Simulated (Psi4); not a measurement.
# SnH4S (Sn(SH)H3): CCSD/def2-TZVP (core potential)

Aim: the energy change on altering one bond length of SnH4S (Sn(SH)H3) at CCSD/def2-TZVP (core potential), from 2 runs. 

The results are computed with Psi4 1.11.

2 further runs of the same task are left out: 2 set aside as unsound or not needed.

## Step 1: The system as given

SnH4S has 6 atoms, charge 0, and is taken as a singlet. SMILES: `[H][Sn]([H])([H])[SH]`. Geometry: a GFN2-xTB relaxation, a rough one for these elements and not checked as a minimum.

Bond lengths: Sn1–S2 2.389 Å, S2–H3 1.324 Å, Sn1–H4 1.663 Å, Sn1–H5 1.673 Å, Sn1–H6 1.676 Å. Angles: Sn1–S2–H3 95.6°, S2–Sn1–H4 106.7°, S2–Sn1–H5 110.6°, S2–Sn1–H6 110.3°, H4–Sn1–H5 110.1°, H4–Sn1–H6 110.0°, H5–Sn1–H6 109.1°.

## Step 2: A single-point energy at CCSD/def2-TZVP (core potential)

File calc.py:

```python
import psi4

psi4.set_memory('1600 MB')
psi4.set_num_threads(1)
psi4.set_output_file('h4ssn.out', False)

geom = psi4.geometry("""
Sn     0.200320    -0.012540    -0.547580
S      0.253630     0.008640     1.840730
H     -1.059420     0.065470     1.998090
H      1.781600    -0.013620    -1.062170
H     -0.593590     1.340570    -1.129870
H     -0.582540    -1.388520    -1.099190
symmetry c1
""")

psi4.set_options({
    'basis': 'def2-TZVP',
    'puream': True,
    'e_convergence': 1e-09,
    'd_convergence': 1e-08,
    'scf_type': 'pk',
    'num_frozen_docc': 9,
})

result, w = psi4.energy("ccsd", return_wfn=True)
print('E =', round(result, 9))
for k, v in sorted(psi4.core.scalar_variables().items()):
    print(f'{k:45s} {v:18.10f}')
```

Run with:

```console
python calc.py
```

h4ssn.out:

```text
[...]
    !!!  WARNING: ECP capability is in beta. Please check occupations closely.  !!!
[...]
  Running in c1 symmetry.
[...]
  Nuclear repulsion =  117.999332221613912
[...]
  Multiplicity = 1
[...]
  Nalpha       = 21
  Nbeta        = 21
[...]
    Number of basis functions: 111
[...]
 WARNING: Atomic UHF is not converging! Try casting from a smaller basis or call Rob at CCMST.
   -------------------------
[...]
   @RHF iter   1:  -613.14914348173966   -1.59171e+00   3.83206e-03 ADIIS/DIIS
[...]
   @RHF iter  11:  -613.22568086118417   -2.41016e-11   7.60634e-09 DIIS
[...]
    Orbital Energies [Eh]
    ---------------------
    Doubly Occupied:
       1A    -91.943366     2A     -8.949678     3A     -6.630952
       4A     -6.630237     5A     -6.629376     6A     -5.875680
       7A     -4.066347     8A     -4.064515     9A     -4.064132
      10A     -1.336827    11A     -1.335272    12A     -1.335136
      13A     -1.328122    14A     -1.327880    15A     -0.952551
      16A     -0.680348    17A     -0.542966    18A     -0.468574
      19A     -0.460920    20A     -0.422307    21A     -0.371673
[...]
  @RHF Final Energy:  -613.22568086118417
   => Energetics <=
    Nuclear Repulsion Energy =            117.9993322216139120
    One-Electron Energy =               -1163.6163069565297974
    Two-Electron Energy =                 432.3912938737316836
    Total Energy =                       -613.2256808611841734
[...]
 Multipole Moments:
 ------------------------------------------------------------------------------------
     Multipole            Electronic (a.u.)      Nuclear  (a.u.)        Total (a.u.)
 ------------------------------------------------------------------------------------
 L = 1.  Multiply by 2.5417464519 to convert [e a0] to [Debye]
 Dipole X            :          0.6689334           -0.9838594           -0.3149260
 Dipole Y            :         -0.3560924            0.3700794            0.0139870
 Dipole Z            :        -35.0979601           34.5741489           -0.5238112
 Magnitude           :                                                    0.6113528
[...]
      * MP2 total energy                      = -613.726295732214112
[...]
      * CCSD total energy                     = -613.756237458347073
```

Standard output:

```text
E = -613.756237458
CC D1 DIAGNOSTIC                                    0.0326780401
CC D2 DIAGNOSTIC                                    0.1624805677
CC NEW D1 DIAGNOSTIC                                0.0326780401
CC T1 DIAGNOSTIC                                    0.0127456015
CCSD CORRELATION ENERGY                            -0.5305565972
CCSD DOUBLES ENERGY                                -0.5305565972
CCSD ITERATIONS                                    16.0000000000
CCSD OPPOSITE-SPIN CORRELATION ENERGY              -0.3957614291
CCSD SAME-SPIN CORRELATION ENERGY                  -0.1347951681
CCSD SINGLES ENERGY                                 0.0000000000
CCSD TOTAL ENERGY                                -613.7562374583
CURRENT CORRELATION ENERGY                         -0.5305565972
CURRENT ENERGY                                   -613.7562374583
CURRENT REFERENCE ENERGY                         -613.2256808612
DD SOLVATION ENERGY                                 0.0000000000
HF KINETIC ENERGY                                 482.7054438343
HF POTENTIAL ENERGY                             -1095.9311246955
HF TOTAL ENERGY                                  -613.2256808612
HF VIRIAL RATIO                                     2.2703931325
MP2 CORRELATION ENERGY                             -0.5006148710
MP2 DOUBLES ENERGY                                 -0.5006148710
MP2 OPPOSITE-SPIN CORRELATION ENERGY               -0.3584477017
MP2 SAME-SPIN CORRELATION ENERGY                   -0.1421671694
MP2 SINGLES ENERGY                                 -0.0000000000
MP2 TOTAL ENERGY                                 -613.7262957322
NUCLEAR REPULSION ENERGY                          117.9993322216
ONE-ELECTRON ENERGY                             -1163.6163069565
PCM POLARIZATION ENERGY                             0.0000000000
PE ENERGY                                           0.0000000000
SCF ITERATION ENERGY                             -613.2256808612
SCF ITERATIONS                                     11.0000000000
SCF TOTAL ENERGY                                 -613.2256808612
TWO-ELECTRON ENERGY                               432.3912938737
```

It took 45 s on 1 thread of Intel Xeon Platinum 8488C (Sapphire Rapids), shared host; peak memory 1.2 GiB.

## Step 3: The distorted shape at the same level

File run.py:

```python
import psi4

psi4.set_memory('1600 MB')
psi4.set_num_threads(1)
psi4.core.set_output_file('h4ssn.out', False)

m = psi4.geometry("""
0 1
Sn     1.153023    -1.636291     0.151176
S      1.206333    -1.615111     2.539486
H     -0.106717    -1.558281     2.696846
H      2.734303    -1.637371    -0.363414
H     -0.593590     1.340570    -1.129870
H      0.370163    -3.012271    -0.400434
symmetry c1
no_reorient
no_com
""")

options = {'basis': 'def2-TZVP', 'reference': 'rhf', 'puream': True, 'e_convergence': 1e-09, 'd_convergence': 1e-08, 'scf_type': 'pk', 'num_frozen_docc': 9}
psi4.set_options(options)

result = psi4.energy('ccsd', molecule=m)
print(f'total energy {result:.8f} hartree = {result * 27.211386:.5f} eV')
```

Run with:

```console
python run.py
```

h4ssn.out:

```text
[...]
    !!!  WARNING: ECP capability is in beta. Please check occupations closely.  !!!
[...]
  Running in c1 symmetry.
[...]
  Nuclear repulsion =  113.167331416139248
[...]
  Multiplicity = 1
[...]
  Nalpha       = 21
  Nbeta        = 21
[...]
    Number of basis functions: 111
[...]
 WARNING: Atomic UHF is not converging! Try casting from a smaller basis or call Rob at CCMST.
   -------------------------
[...]
   @RHF iter   1:  -612.83298270271189   -1.43438e+00   4.70542e-03 DIIS/ADIIS
[...]
   @RHF iter  13:  -613.04818405078004   -6.59384e-12   4.56069e-09 DIIS
[...]
    Orbital Energies [Eh]
    ---------------------
    Doubly Occupied:
       1A    -91.982538     2A     -8.988125     3A     -6.669153
       4A     -6.668573     5A     -6.667671     6A     -5.933111
       7A     -4.125054     8A     -4.121192     9A     -4.119678
      10A     -1.392537    11A     -1.390354    12A     -1.390098
      13A     -1.384391    14A     -1.383128    15A     -0.985672
      16A     -0.691812    17A     -0.570840    18A     -0.499271
      19A     -0.459766    20A     -0.412758    21A     -0.277575
[...]
  @RHF Final Energy:  -613.04818405078004
   => Energetics <=
    Nuclear Repulsion Energy =            113.1673314161392483
    One-Electron Energy =               -1152.2044395199300197
    Two-Electron Energy =                 425.9889240530108623
    Total Energy =                       -613.0481840507800371
[...]
 Multipole Moments:
 ------------------------------------------------------------------------------------
     Multipole            Electronic (a.u.)      Nuclear  (a.u.)        Total (a.u.)
 ------------------------------------------------------------------------------------
 L = 1.  Multiply by 2.5417464519 to convert [e a0] to [Debye]
 Dipole X            :        -88.3691336           88.9531749            0.5840413
 Dipole Y            :        124.4820699         -126.0589641           -1.5768942
 Dipole Z            :        -84.1583050           84.5856078            0.4273028
 Magnitude           :                                                    1.7350179
[...]
      * MP2 total energy                      = -613.567555747987171
[...]
      * CCSD total energy                     = -613.625875248155921
```

Standard output:

```text
total energy -613.62587525 hartree = -16697.61055 eV
```

Run time: 56 s. Hardware: 1 thread of Intel Xeon Platinum 8488C (Sapphire Rapids), shared host; peak memory 1.2 GiB.

## Step 4: Summary of results

At CCSD/def2-TZVP (core potential), 9 core orbitals frozen:

| quantity | value |
| --- | --- |
| first shape: total energy | -613.75624 Eh |
| first shape: HOMO energy (Hartree–Fock orbitals) | -10.11 eV |
| first shape: LUMO energy (Hartree–Fock orbitals) | 2.13 eV |
| first shape: HOMO–LUMO gap (Hartree–Fock orbitals) | 12.24 eV |
| first shape: correlation energy (9 core orbitals frozen) | -530.6 mEh |
| first shape: T1 diagnostic | 0.013 |
| distorted shape: total energy | -613.62588 Eh |
| distorted shape: HOMO energy (Hartree–Fock orbitals) | -7.55 eV |
| distorted shape: LUMO energy (Hartree–Fock orbitals) | -1.56 eV |
| distorted shape: HOMO–LUMO gap (Hartree–Fock orbitals) | 5.99 eV |
| distorted shape: correlation energy (9 core orbitals frozen) | -577.7 mEh |
| distorted shape: T1 diagnostic | 0.050 |
| energy change with the Sn1–H5 bond stretched from 1.673 to 3.681 Å | 3.547 eV |

One bond (distorted shape) is far stretched, which a spin-restricted single reference describes badly; a broken-symmetry solution may lie lower. With the Sn1–H5 bond stretched from 1.673 to 3.681 Å the energy rises by 3.55 eV (342 kJ/mol). The first shape isn't relaxed at this level, so the change isn't measured from a minimum. A restricted reference can't describe the breaking bond well at this length. The T1 diagnostic (distorted shape) of 0.050 is above the customary mark for such species, so a single reference may not serve.
